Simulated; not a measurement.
# Ca: candidate structures

Which of 2 starting structures gives the lowest energy for Ca? Each is relaxed alike.

Method: DFT PBE, scalar-relativistic, plane waves, PAW.

**1. The structure to begin with**

Symmetry: R-3m, No. 166, trigonal system. Conventional cell: a = 4.164 Å, b = 4.164 Å, c = 30.190 Å, α = 90.00°, β = 90.00°, γ = 120.00°. Ca (site symmetry -3m) has 12 Ca at 4.13 to 4.16 Å as nearest neighbours. Around Ca (site symmetry 3m) lie 12 Ca at 4.13 to 4.16 Å.

Structure file:

```xyz
3
Lattice="2.0822 1.2022 10.0633 -2.0822 1.2022 10.0633 0.0000 -2.4044 10.0633" Properties=species:S:1:pos:R:3 pbc="T T T"
Ca    0.0000    0.0000    0.0000
Ca    0.0000    0.0000    6.7088
Ca    0.0000    0.0000   23.4811
```

This is candidate A: samarium (9R) type (R-3m, No. 166).

**2. A first look at the start (candidate A)**

Input file input.yaml:

```yaml
crystal:
  lattice:
    - [2.082228703, 1.2021753022, 10.0632806669]
    - [-2.082228703, 1.2021753022, 10.0632806669]
    - [0.0, -2.4043506044, 10.0632806669]
  atoms:
    - { symbol: Ca, position: [0.0, 0.0, 0.0] }
    - { symbol: Ca, position: [0.22222, 0.22222, 0.22222] }
    - { symbol: Ca, position: [0.77778, 0.77778, 0.77778] }
basis:
  ecutwfc: 420
kpoints:
  mp_grid: { grid: [6, 6, 6] }
hamiltonian:
  xc: pbe
scf:
  occupations: { method: gaussian, width: 0.1 }
  lower_state_search: "off"
output:
  forces: true
  stress: true
  eigenvalues: true
```

Standard output, cut to the lines that bear on the results:

```text
Warning: RAYON_NUM_THREADS=1 ignored (pool sized by the plan → 1); use --threads N
[...]
Pseudopotentials: kind: paw
Pseudopotential: Ca, paw, valence charge 10, recommended cutoff 420 eV (normal), Ca.paw
Functional definition: PBE
[...]
Crystal: 3 atoms, lattice volume = 151.143 Å³
Basis set: ecut = 420 eV, 2901 PW (Γ), FFT grids on a1−a3, a2−a3, a3, exchange–correlation on 60×60×144 points (8 copies of the dense FFT grid, shifted against one another)
Bands: 19, of which v1, the nominal top of the filled ones, is band 15 counted from 1 (14 counted from 0)
Symmetry: 12 space group operations
Space group: R-3m (ITA 166), of the structure as read, at distance tolerance 5.3e-5 Å
k-points: 32 of 216
[...]
Free energy (F): -5450.358597 eV
[...]
E sigma→0 (E₀):  -5450.343353 eV
Entropy (-TS):   -0.030488 eV (-10.163 meV/atom)
Fermi energy:    3.837151 eV
[...]
--- Forces (eV/Å), atoms counted from 1 ---
  atom   1  Ca    -0.00000000    -0.00000000    -0.00000000
  atom   2  Ca    -0.00000000     0.00000000     0.00382792
  atom   3  Ca     0.00000000    -0.00000000    -0.00382792
[...]
--- Stress (GPa, compression-positive) ---
       -2.315979      -0.000000       0.000000
       -0.000000      -2.315979       0.000000
        0.000000       0.000000      -2.062893
  P = ⅓ Tr σ = -2.2316 GPa (-22.316 kbar)
--- Band table (eV; the first three rows and the last of 32) ---
  k-point 0: bands = ["-38.6295", "-38.6257", "-38.6227", "-19.6123", "-19.6097", "-19.5681", "-19.5681", "-19.5660", "-19.5660", "-19.5581", "-19.5581", "-19.5563", "0.1009", "1.6554", "1.6580", "4.6658", "4.6730", "5.8218", "5.8218"]
[...]
```

Wall time 4.3 s (1 thread of an Arm CPU, shared host); peak memory 0.43 GiB.

The probe gives pressure -2.2 GPa, largest force 0.00 eV/Å, gap on this mesh none (metal). By this gap the next run takes a mesh of 15×15×15.

**3. Full relaxation (candidate A)**

input.yaml: that of step 2 with these lines changed.

```diff
@@ -12,3 +12,3 @@
 kpoints:
-  mp_grid: { grid: [6, 6, 6] }
+  mp_grid: { grid: [15, 15, 15] }
 hamiltonian:
@@ -17,3 +17,2 @@
   occupations: { method: gaussian, width: 0.1 }
-  lower_state_search: "off"
 output:
@@ -22 +21,6 @@
   eigenvalues: true
+relax:
+  adjacent_minimum: "off"
+  f_tol: 0.01
+  max_steps: 80
+  cell: { stress_tol: 0.05 }
```

Standard output:

```text
Warning: RAYON_NUM_THREADS=1 ignored (pool sized by the plan → 1); use --threads N
basis.fft_grid_basis auto: the FFT boxes are laid along the combinations [[1, 0, -1], [0, 1, -1], [0, 0, 1]] of the cell's own vectors, 4.164, 4.164 and 10.347 Å long. The dense box has 30×30×72 points. Along the cell's own vectors, as sized, it would have 72×72×72, 5.76 times as many. Of the 12 symmetry operations that the crystal satisfies within crystal.symmetry.tolerance (time reversal apart; of a slab, those that keep its plane) the dense box along the cell's own vectors carries 12, and the one as laid loses 8 of those. basis.fft_grid_basis: typed keeps the cell's own vectors: state it where this run's energies or levels are differenced outside the engine with another run's, or held beside a run that keeps those vectors.
Engine: dft, aarch64-unknown-linux-gnu
[... 3 set-up lines as earlier in the session ...]
  parameter kappa = 0.804
  parameter beta = 0.06672455060314922
  exchange = pbe_x(kappa = kappa, mu = beta*pi^2/3)
  correlation = pbe_c(beta = beta)
Crystal: 3 atoms, lattice volume = 151.143 Å³
Basis set: ecut = 420 eV, 2901 PW (Γ), FFT grids on a1−a3, a2−a3, a3, exchange–correlation on 60×60×144 points (8 copies of the dense FFT grid, shifted against one another)
Bands: 19, of which v1, the nominal top of the filled ones, is band 15 counted from 1 (14 counted from 0)
[... 2 set-up lines as earlier in the session ...]
k-points: 344 of 3375
Non-local potential: Ca, projectors of the file, l = 0: 3, l = 1: 2, l = 2: 2
PAW form: soft (Blöchl's): semilocal exchange-correlation on the pseudo side does not see the compensation charge
PAW one-centre angular grid: Ca, 110 points (default); XC on 64 Gauss nodes
Initial density: superposition of atomic densities (neutral atoms: chi_scale 0, normalization atom), corrected by the library's trained network
Initial wavefunctions: pseudopotential atomic-orbital guess
Functional: x = pbe(κ = 0.804, μ = 0.2195149727645171), c = pbe(β = 0.06672455060314922)
SCF iter   1: F=—  HF=-5450.387296 eV  |F-HF|=—  |Δ(HF+E_count)|=         —  Δρ=1.14e-3  dr2=5.72e-3  ethr=1.77e-3  ⟨swp⟩=6.6  Hψ=34200  notcnv=0
preconditioner: auto → Kerker (q_TF=auto, 2.084 Å⁻¹)  [metal: Δε(μ)=0.002 eV  Ē_g=2.079 eV  σ=0.100 eV  W_gap=0.01  n_scr=30 (ndim 8)  ℏωp=7.4 eV  f_vac=0.000  D(μ)=3.89/eV (n_scr^D=30)]
SCF iter   2: F=—  HF=-5450.388335 eV  |F-HF|=—  |Δ(HF+E_count)|=   1.04e-3  Δρ=7.27e-4  dr2=2.26e-3  ethr=1.91e-5  ⟨swp⟩=1.9  Hψ=9977  notcnv=0
SCF iter   3: F=—  HF=-5450.388035 eV  |F-HF|=—  |Δ(HF+E_count)|=   2.99e-4  Δρ=2.38e-4  dr2=2.41e-4  ethr=7.54e-6  ⟨swp⟩=1.3  Hψ=6659  notcnv=0
SCF iter   4: F=—  HF=-5450.387995 eV  |F-HF|=—  |Δ(HF+E_count)|=   4.09e-5  Δρ=4.30e-5  dr2=5.18e-6  ethr=8.05e-7  ⟨swp⟩=2.0  Hψ=7387  notcnv=0
SCF iter   5: F=—  HF=-5450.387996 eV  |F-HF|=—  |Δ(HF+E_count)|=   1.99e-6  Δρ=8.95e-6  dr2=1.87e-7  ethr=1.73e-8  ⟨swp⟩=2.7  Hψ=10310  notcnv=0
SCF iter   6: F=-5450.387997 eV  HF=-5450.387997 eV  |F-HF|=1.10e-8  |Δ(HF+E_count)|=   5.50e-8  Δρ=2.55e-6  dr2=2.25e-8  ethr=3.33e-10  ⟨swp⟩=7.3  Hψ=35268  notcnv=0
SCF 1 converged in 6 iterations: F = -5450.387997 eV  dr2 = 2.25e-8
relax step   1: F+E_penalty+E_count = -5450.38799653 eV  Δ(F+E_penalty+E_count) = +0.000e0 eV  max|allowed force component| = 5.303e-3 eV/Å  Δτ_max = 0.0000 Å  P = -2.227 GPa  Ω = 151.143 Å³  (6 SCF iters, dr2 threshold 1.00e-7 eV, accepted)
Crystal: 3 atoms, lattice volume = 141.054 Å³
Basis set: ecut = 420 eV, 2751 PW (Γ), FFT grids on a1−a3, a2−a3, a3, exchange–correlation on 60×60×144 points (8 copies of the dense FFT grid, shifted against one another)
Initial density: handed on by an earlier stage of this run
Initial wavefunctions: those handed on with the density
iter 1 solved again at ethr=5.53e-6 eV; its pass at ethr=3.10e-3 eV (dr2=1.66e-3 eV) is discarded
SCF iter   1: F=—  HF=-5450.508455 eV  |F-HF|=—  |Δ(HF+E_count)|=         —  Δρ=7.51e-4  dr2=1.54e-3  ethr=5.53e-6  ⟨swp⟩=2.7  Hψ=49063  notcnv=0
preconditioner: auto → Kerker (q_TF=auto, 2.108 Å⁻¹)  [metal: Δε(μ)=0.005 eV  Ē_g=2.111 eV  σ=0.100 eV  W_gap=0.03  n_scr=30 (ndim 8)  ℏωp=7.7 eV  f_vac=0.000  D(μ)=3.97/eV (n_scr^D=30)]
SCF iter   2: F=—  HF=-5450.508274 eV  |F-HF|=—  |Δ(HF+E_count)|=   1.81e-4  Δρ=5.20e-4  dr2=6.63e-4  ethr=5.12e-6  ⟨swp⟩=1.0  Hψ=6540  notcnv=0
SCF iter   3: F=—  HF=-5450.508189 eV  |F-HF|=—  |Δ(HF+E_count)|=   8.52e-5  Δρ=1.06e-4  dr2=3.04e-5  ethr=2.21e-6  ⟨swp⟩=2.5  Hψ=9641  notcnv=0
SCF iter   4: F=—  HF=-5450.508193 eV  |F-HF|=—  |Δ(HF+E_count)|=   4.18e-6  Δρ=2.65e-5  dr2=1.72e-6  ethr=1.01e-7  ⟨swp⟩=2.6  Hψ=10028  notcnv=0
SCF iter   5: F=-5450.508193 eV  HF=-5450.508193 eV  |F-HF|=1.82e-8  |Δ(HF+E_count)|=   2.62e-7  Δρ=5.63e-6  dr2=9.72e-8  ethr=1.00e-9  ⟨swp⟩=6.5  Hψ=32788  notcnv=0
SCF 2 converged in 5 iterations: F = -5450.508193 eV  dr2 = 9.72e-8
relax step   2: F+E_penalty+E_count = -5450.50819328 eV  Δ(F+E_penalty+E_count) = -1.202e-1 eV  max|allowed force component| = 6.323e-3 eV/Å  Δτ_max = 0.0013 Å  P = -1.508 GPa  Ω = 141.054 Å³  energy of the carried Pulay correction = +3.885e-4 eV  (5 SCF iters, dr2 threshold 3.00e-7 eV, accepted)
Crystal: 3 atoms, lattice volume = 123.628 Å³
Basis set: ecut = 420 eV, 2431 PW (Γ), FFT grids on a1−a3, a2−a3, a3, exchange–correlation on 60×60×144 points (8 copies of the dense FFT grid, shifted against one another)
iter 1 solved again at ethr=3.89e-5 eV; its pass at ethr=3.10e-3 eV (dr2=1.17e-2 eV) is discarded
SCF iter   1: F=—  HF=-5450.577356 eV  |F-HF|=—  |Δ(HF+E_count)|=         —  Δρ=1.80e-3  dr2=1.15e-2  ethr=3.89e-5  ⟨swp⟩=2.1  Hψ=48051  notcnv=0
preconditioner: auto → Kerker (q_TF=auto, 2.155 Å⁻¹)  [metal: Δε(μ)=0.004 eV  Ē_g=2.196 eV  σ=0.100 eV  W_gap=0.03  n_scr=24 (ndim 8)  ℏωp=8.2 eV  f_vac=0.000  D(μ)=3.88/eV (n_scr^D=30)]
SCF iter   2: F=—  HF=-5450.576485 eV  |F-HF|=—  |Δ(HF+E_count)|=   8.71e-4  Δρ=1.23e-3  dr2=3.92e-3  ethr=3.83e-5  ⟨swp⟩=1.0  Hψ=6540  notcnv=0
SCF iter   3: F=—  HF=-5450.576158 eV  |F-HF|=—  |Δ(HF+E_count)|=   3.27e-4  Δρ=3.25e-4  dr2=2.45e-4  ethr=1.31e-5  ⟨swp⟩=1.1  Hψ=6567  notcnv=0
SCF iter   4: F=—  HF=-5450.576131 eV  |F-HF|=—  |Δ(HF+E_count)|=   2.77e-5  Δρ=7.61e-5  dr2=1.84e-5  ethr=8.17e-7  ⟨swp⟩=2.5  Hψ=9805  notcnv=0
SCF iter   5: F=—  HF=-5450.576131 eV  |F-HF|=—  |Δ(HF+E_count)|=   2.70e-7  Δρ=2.17e-5  dr2=9.80e-7  ethr=6.12e-8  ⟨swp⟩=1.8  Hψ=8131  notcnv=0
SCF iter   6: F=-5450.576130 eV  HF=-5450.576130 eV  |F-HF|=5.24e-8  |Δ(HF+E_count)|=   2.32e-7  Δρ=7.52e-6  dr2=1.47e-7  ethr=1.00e-9  ⟨swp⟩=6.4  Hψ=32849  notcnv=0
SCF 3 converged in 6 iterations: F = -5450.576130 eV  dr2 = 1.47e-7
relax step   3: F+E_penalty+E_count = -5450.57613023 eV  Δ(F+E_penalty+E_count) = -6.794e-2 eV  max|allowed force component| = 1.943e-2 eV/Å  Δτ_max = 0.0120 Å  P = +0.495 GPa  Ω = 123.628 Å³  energy of the carried Pulay correction = +1.127e-3 eV  (6 SCF iters, dr2 threshold 3.00e-7 eV, accepted)
Crystal: 3 atoms, lattice volume = 127.451 Å³
Basis set: ecut = 420 eV, 2529 PW (Γ), FFT grids on a1−a3, a2−a3, a3, exchange–correlation on 60×60×144 points (8 copies of the dense FFT grid, shifted against one another)
iter 1 solved again at ethr=3.34e-5 eV; its pass at ethr=3.10e-3 eV (dr2=1.00e-2 eV) is discarded
SCF iter   1: F=—  HF=-5450.581869 eV  |F-HF|=—  |Δ(HF+E_count)|=         —  Δρ=8.37e-4  dr2=1.10e-2  ethr=3.34e-5  ⟨swp⟩=1.3  Hψ=42334  notcnv=0
preconditioner: auto → Kerker (q_TF=auto, 2.144 Å⁻¹)  [metal: Δε(μ)=0.001 eV  Ē_g=2.191 eV  σ=0.100 eV  W_gap=0.01  n_scr=24 (ndim 8)  ℏωp=8.1 eV  f_vac=0.000  D(μ)=3.94/eV (n_scr^D=30)]
SCF iter   2: F=—  HF=-5450.581207 eV  |F-HF|=—  |Δ(HF+E_count)|=   6.62e-4  Δρ=4.78e-4  dr2=2.90e-3  ethr=3.34e-5  ⟨swp⟩=1.0  Hψ=6541  notcnv=0
SCF iter   3: F=—  HF=-5450.580960 eV  |F-HF|=—  |Δ(HF+E_count)|=   2.46e-4  Δρ=1.10e-4  dr2=3.39e-5  ethr=9.65e-6  ⟨swp⟩=1.4  Hψ=6748  notcnv=0
SCF iter   4: F=—  HF=-5450.580967 eV  |F-HF|=—  |Δ(HF+E_count)|=   6.38e-6  Δρ=3.29e-5  dr2=3.81e-6  ethr=1.13e-7  ⟨swp⟩=2.0  Hψ=7498  notcnv=0
SCF iter   5: F=-5450.580967 eV  HF=-5450.580967 eV  |F-HF|=2.27e-8  |Δ(HF+E_count)|=   2.76e-8  Δρ=6.14e-6  dr2=9.14e-8  ethr=1.00e-9  ⟨swp⟩=5.1  Hψ=34132  notcnv=0
SCF 4 converged in 5 iterations: F = -5450.580967 eV  dr2 = 9.14e-8
relax step   4: F+E_penalty+E_count = -5450.58096676 eV  Δ(F+E_penalty+E_count) = -4.837e-3 eV  max|allowed force component| = 2.573e-2 eV/Å  Δτ_max = 0.0177 Å  P = -0.050 GPa  Ω = 127.451 Å³  energy of the carried Pulay correction = +9.572e-4 eV  (5 SCF iters, dr2 threshold 3.00e-7 eV, accepted)
Crystal: 3 atoms, lattice volume = 127.314 Å³
Basis set: ecut = 420 eV, 2517 PW (Γ), FFT grids on a1−a3, a2−a3, a3, exchange–correlation on 60×60×144 points (8 copies of the dense FFT grid, shifted against one another)
iter 1 solved again at ethr=3.85e-5 eV; its pass at ethr=3.10e-3 eV (dr2=1.15e-2 eV) is discarded
SCF iter   1: F=—  HF=-5450.581991 eV  |F-HF|=—  |Δ(HF+E_count)|=         —  Δρ=7.27e-4  dr2=1.09e-2  ethr=3.85e-5  ⟨swp⟩=2.0  Hψ=37838  notcnv=0
preconditioner: auto → Kerker (q_TF=auto, 2.144 Å⁻¹)  [metal: Δε(μ)=0.001 eV  Ē_g=2.184 eV  σ=0.100 eV  W_gap=0.01  n_scr=24 (ndim 8)  ℏωp=8.1 eV  f_vac=0.000  D(μ)=3.90/eV (n_scr^D=30)]
SCF iter   2: F=—  HF=-5450.581336 eV  |F-HF|=—  |Δ(HF+E_count)|=   6.55e-4  Δρ=3.81e-4  dr2=2.82e-3  ethr=3.63e-5  ⟨swp⟩=1.0  Hψ=6540  notcnv=0
SCF iter   3: F=—  HF=-5450.581082 eV  |F-HF|=—  |Δ(HF+E_count)|=   2.54e-4  Δρ=5.79e-5  dr2=2.12e-5  ethr=9.41e-6  ⟨swp⟩=1.4  Hψ=6760  notcnv=0
SCF iter   4: F=—  HF=-5450.581087 eV  |F-HF|=—  |Δ(HF+E_count)|=   5.44e-6  Δρ=1.61e-5  dr2=1.42e-6  ethr=7.05e-8  ⟨swp⟩=2.0  Hψ=7639  notcnv=0
SCF iter   5: F=-5450.581087 eV  HF=-5450.581087 eV  |F-HF|=1.84e-8  |Δ(HF+E_count)|=   1.78e-7  Δρ=3.18e-6  dr2=4.02e-8  ethr=1.38e-10  ⟨swp⟩=5.1  Hψ=34831  notcnv=0
SCF 5 converged in 5 iterations: F = -5450.581087 eV  dr2 = 4.02e-8
relax step   5: F+E_penalty+E_count = -5450.58108720 eV  Δ(F+E_penalty+E_count) = -1.204e-4 eV  max|allowed force component| = 2.188e-2 eV/Å  Δτ_max = 0.0191 Å  P = -0.034 GPa  Ω = 127.314 Å³  energy of the carried Pulay correction = +9.632e-4 eV  (5 SCF iters, dr2 threshold 4.14e-8 eV, accepted)
Crystal: 3 atoms, lattice volume = 127.087 Å³
iter 1 solved again at ethr=6.68e-6 eV; its pass at ethr=3.10e-3 eV (dr2=2.01e-3 eV) is discarded
SCF iter   1: F=—  HF=-5450.581490 eV  |F-HF|=—  |Δ(HF+E_count)|=         —  Δρ=3.29e-4  dr2=2.20e-3  ethr=6.68e-6  ⟨swp⟩=2.0  Hψ=37640  notcnv=0
preconditioner: auto → Kerker (q_TF=auto, 2.145 Å⁻¹)  [metal: Δε(μ)=0.003 eV  Ē_g=2.190 eV  σ=0.100 eV  W_gap=0.02  n_scr=24 (ndim 8)  ℏωp=8.1 eV  f_vac=0.000  D(μ)=3.93/eV (n_scr^D=30)]
SCF iter   2: F=—  HF=-5450.581356 eV  |F-HF|=—  |Δ(HF+E_count)|=   1.34e-4  Δρ=1.72e-4  dr2=5.69e-4  ethr=6.68e-6  ⟨swp⟩=1.0  Hψ=6541  notcnv=0
SCF iter   3: F=—  HF=-5450.581305 eV  |F-HF|=—  |Δ(HF+E_count)|=   5.06e-5  Δρ=2.59e-5  dr2=3.78e-6  ethr=1.90e-6  ⟨swp⟩=1.4  Hψ=6761  notcnv=0
SCF iter   4: F=—  HF=-5450.581312 eV  |F-HF|=—  |Δ(HF+E_count)|=   6.50e-6  Δρ=7.37e-6  dr2=2.59e-7  ethr=1.26e-8  ⟨swp⟩=2.0  Hψ=7669  notcnv=0
SCF iter   5: F=-5450.581312 eV  HF=-5450.581312 eV  |F-HF|=2.69e-9  |Δ(HF+E_count)|=   3.38e-8  Δρ=1.48e-6  dr2=7.02e-9  ethr=9.97e-11  ⟨swp⟩=6.3  Hψ=31977  notcnv=0
SCF 6 converged in 5 iterations: F = -5450.581312 eV  dr2 = 7.02e-9
relax step   6: F+E_penalty+E_count = -5450.58131195 eV  Δ(F+E_penalty+E_count) = -2.247e-4 eV  max|allowed force component| = 8.683e-4 eV/Å  Δτ_max = 0.0085 Å  P = -0.003 GPa  Ω = 127.087 Å³  energy of the carried Pulay correction = +9.732e-4 eV  (5 SCF iters, dr2 threshold 2.99e-8 eV, accepted)
Basis set: ecut = 420 eV, 2517 PW (Γ), FFT grids on a1−a3, a2−a3, a3, exchange–correlation on 54×54×144 points (8 copies of the dense FFT grid, shifted against one another)
Initial wavefunctions: pseudopotential atomic-orbital guess (no wavefunctions were taken with the density)
iter 1 solved again at ethr=1.89e-7 eV; its pass at ethr=3.10e-3 eV (dr2=5.66e-5 eV) is discarded
SCF iter   1: F=—  HF=-5450.580541 eV  |F-HF|=—  |Δ(HF+E_count)|=         —  Δρ=1.48e-4  dr2=3.49e-6  ethr=1.89e-7  ⟨swp⟩=3.3  Hψ=50978  notcnv=0
preconditioner: auto → Kerker (q_TF=auto, 2.145 Å⁻¹)  [metal: Δε(μ)=0.002 eV  Ē_g=2.190 eV  σ=0.100 eV  W_gap=0.01  n_scr=24 (ndim 8)  ℏωp=8.1 eV  f_vac=0.000  D(μ)=3.92/eV (n_scr^D=30)]
SCF iter   2: F=—  HF=-5450.580540 eV  |F-HF|=—  |Δ(HF+E_count)|=   8.22e-7  Δρ=7.60e-5  dr2=8.75e-7  ethr=1.16e-8  ⟨swp⟩=2.2  Hψ=11103  notcnv=0
SCF iter   3: F=—  HF=-5450.580541 eV  |F-HF|=—  |Δ(HF+E_count)|=   1.06e-6  Δρ=2.24e-6  dr2=2.24e-9  ethr=2.92e-9  ⟨swp⟩=2.0  Hψ=7568  notcnv=0
SCF iter   4: F=—  HF=-5450.580541 eV  |F-HF|=—  |Δ(HF+E_count)|=   2.56e-9  Δρ=4.35e-7  dr2=1.83e-10  ethr=7.45e-12  ⟨swp⟩=2.0  Hψ=10792  notcnv=0
SCF iter   5: F=-5450.580541 eV  HF=-5450.580541 eV  |F-HF|=5.46e-12  |Δ(HF+E_count)|=  7.28e-12  Δρ=8.72e-8  dr2=1.77e-11  ethr=1.00e-12  ⟨swp⟩=6.3  Hψ=30101  notcnv=0
SCF 7 converged in 5 iterations: F = -5450.580541 eV  dr2 = 1.77e-11
relax step   7: F+E_penalty+E_count = -5450.58054093 eV  Δ(F+E_penalty+E_count) = +7.710e-4 eV  max|allowed force component| = 8.425e-4 eV/Å  Δτ_max = 0.0000 Å  P = -0.007 GPa  Ω = 127.087 Å³  stress off target by 7.00e-3 GPa  SCF on the basis re-selected at this cell (its energy is not comparable with the rows above)  (5 SCF iters)
basis re-selected at this cell: Δ(F+E_penalty+E_count) = +7.710e-4 eV, ΔP = -0.004 GPa vs the last step (what re-selecting the basis moved, of the pressure what is left beyond the Pulay correction that the steps carried, after the strain that the cell walked since its last selection, with what the two solves' SCF thresholds leave and, on support functions, any second-order correction that the steps lacked; it is no measure of the basis error at this ecutwfc). The dense FFT grid was sized anew with the basis: this SCF ran on 27×27×72 points, the steps before it on 30×30×72, so part of this shift can come from that change (see relax.cell in the input reference). This SCF's stress stands 7.00e-3 GPa from its target on what of the cell is left free (relax.cell.stress_tol is 5.00e-2 GPa) and its largest allowed force component is 8.42e-4 eV/Å (relax.f_tol is 1.00e-2 eV/Å): within both
SCF converged after 5 iterations
Free energy (F): -5450.580541 eV
Harris-Foulkes:  -5450.580541 eV  (|F-HF|=5.46e-12)
Internal energy: -5450.560920 eV  (E = F + TS)
E sigma→0 (E₀):  -5450.570731 eV
Entropy (-TS):   -0.019621 eV (-6.540 meV/atom)
Fermi energy:    4.960821 eV
--- Per-component energies (eV) ---
  E_band       = -526.631743
  E_kinetic    = 826.431978
  E_local      = -2549.615287  (includes V_loc(G=0)·N_el)
  E_nonlocal   = 190.968938
  E_hartree    = 853.521266
  E_xc         = -407.616150
  E_vxc        = -508.061476  (∫ρ·V_xc dr)
  E_paw        = -2574.719952  (= ΣΔE_a)
  E_vpaw       = -193.398356  (= ΣTr[D̂ρ^β])
  E_aug_tail   = -0.000018  (compensation charges beyond the density's cutoff)
  E_ewald      = -1789.531694
  E_smearing   = -0.019621  (= −TS)
  E_closure    = 0.000000  (closes the sum)
  Σ components = -5450.580541   (vs F -5450.580541, Δ=0.00e0)
--- Forces (eV/Å), atoms counted from 1 ---
  atom   1  Ca    -0.00000000     0.00000000    -0.00000000
  atom   2  Ca     0.00000000     0.00000000    -0.00084246
  atom   3  Ca    -0.00000000    -0.00000000     0.00084246
  max |Σ_I F_I| component: 2.17e-19 eV/Å
--- Stress (GPa, compression-positive) ---
       -0.006995      -0.000000       0.000000
       -0.000000      -0.006995       0.000000
        0.000000       0.000000      -0.006627
  P = ⅓ Tr σ = -0.0069 GPa (-0.069 kbar)
--- Band table (eV; the first three rows and the last of 344) ---
  k-point 0: bands = ["-37.1168", "-37.1096", "-37.0935", "-18.1312", "-18.1216", "-18.0513", "-18.0513", "-18.0452", "-18.0452", "-18.0264", "-18.0264", "-18.0249", "0.9011", "2.6045", "2.6081", "5.7786", "5.7848", "7.1833", "7.1833"]
  k-point 1: bands = ["-37.1163", "-37.1093", "-37.0931", "-18.1310", "-18.1203", "-18.0554", "-18.0526", "-18.0493", "-18.0463", "-18.0310", "-18.0273", "-18.0256", "0.9698", "2.5994", "2.7336", "5.7360", "5.8349", "7.0885", "7.1032"]
  k-point 2: bands = ["-37.1149", "-37.1084", "-37.0921", "-18.1301", "-18.1180", "-18.0662", "-18.0608", "-18.0562", "-18.0495", "-18.0436", "-18.0299", "-18.0276", "1.1732", "2.7101", "2.9753", "5.7063", "5.8826", "6.8396", "6.8912"]
  k-point 343: bands = ["-37.1154", "-37.1105", "-37.0928", "-18.1574", "-18.0678", "-18.0575", "-18.0565", "-18.0544", "-18.0436", "-18.0426", "-18.0307", "-18.0282", "1.4064", "1.4463", "3.9706", "4.7299", "6.7250", "6.7979", "7.0859"]
--- Relaxed structure (6 steps of the walk, 6 accepted, 1 SCFs on fresh bases) ---
  F+E_penalty+E_count = -5450.58054093 eV   max|allowed force component| = 8.425e-4 eV/Å   (the final SCF, on the basis selected at the relaxed cell)
  cell:  # Å, volume = 127.0867 Å³
    - [1.9515275764807518, 1.126714971612139, 9.632965341785754]
    - [-1.9515275764807518, 1.126714971612139, 9.632965341785754]
    - [-1.0363902567736941e-32, -2.2534299432242793, 9.632965341785754]
  atoms:
    - { symbol: Ca, position: [1.604105680200747e-19, 1.6041056802007472e-19, 1.60410568020074e-19] }
    - { symbol: Ca, position: [0.2224208205529365, 0.2224208205529365, 0.22242082055293655] }
    - { symbol: Ca, position: [0.7775791794470637, 0.7775791794470637, 0.7775791794470638] }
```

It took 5.2 min on 1 thread of an Arm CPU, shared host; peak memory 1 GiB.

Relaxation path:

```
step  E - E(step 1) (eV/cell)  largest force component (eV/Å)  pressure (GPa)  volume (Å³)
   1                   0.0000                          0.0053           -2.23       151.14
   2                  -0.1202                          0.0063           -1.51       141.05
   3                  -0.1881                          0.0194            0.49       123.63
   4                  -0.1930                          0.0257           -0.05       127.45
   5                  -0.1931                          0.0219           -0.03       127.31
   6                  -0.1933                          0.0009            0.00       127.09
   7                  -0.1925                          0.0008           -0.01       127.09
```

Step 1 is the start. Step 7 repeats the geometry before it on a plane-wave basis chosen anew for that cell, so its energy need not be comparable with the rows above.

Lengths and angles in the start's conventional setting:

|  | before | after | change |
| --- | --- | --- | --- |
| a (Å) | 4.164 | 3.903 | -6.3 % |
| b (Å) | 4.164 | 3.903 | -6.3 % |
| c (Å) | 30.190 | 28.899 | -4.3 % |
| volume (Å³/atom) | 50.38 | 42.36 | -15.9 % |
| shortest distance (Å) | 4.127 | 3.903 | -5.4 % |
| space group (0.01 Å) | R-3m | R-3m | same |

The run keeps the 12 symmetry operations of the start, so it could not have lowered the symmetry.

(Part 1 of 4 ends here.)
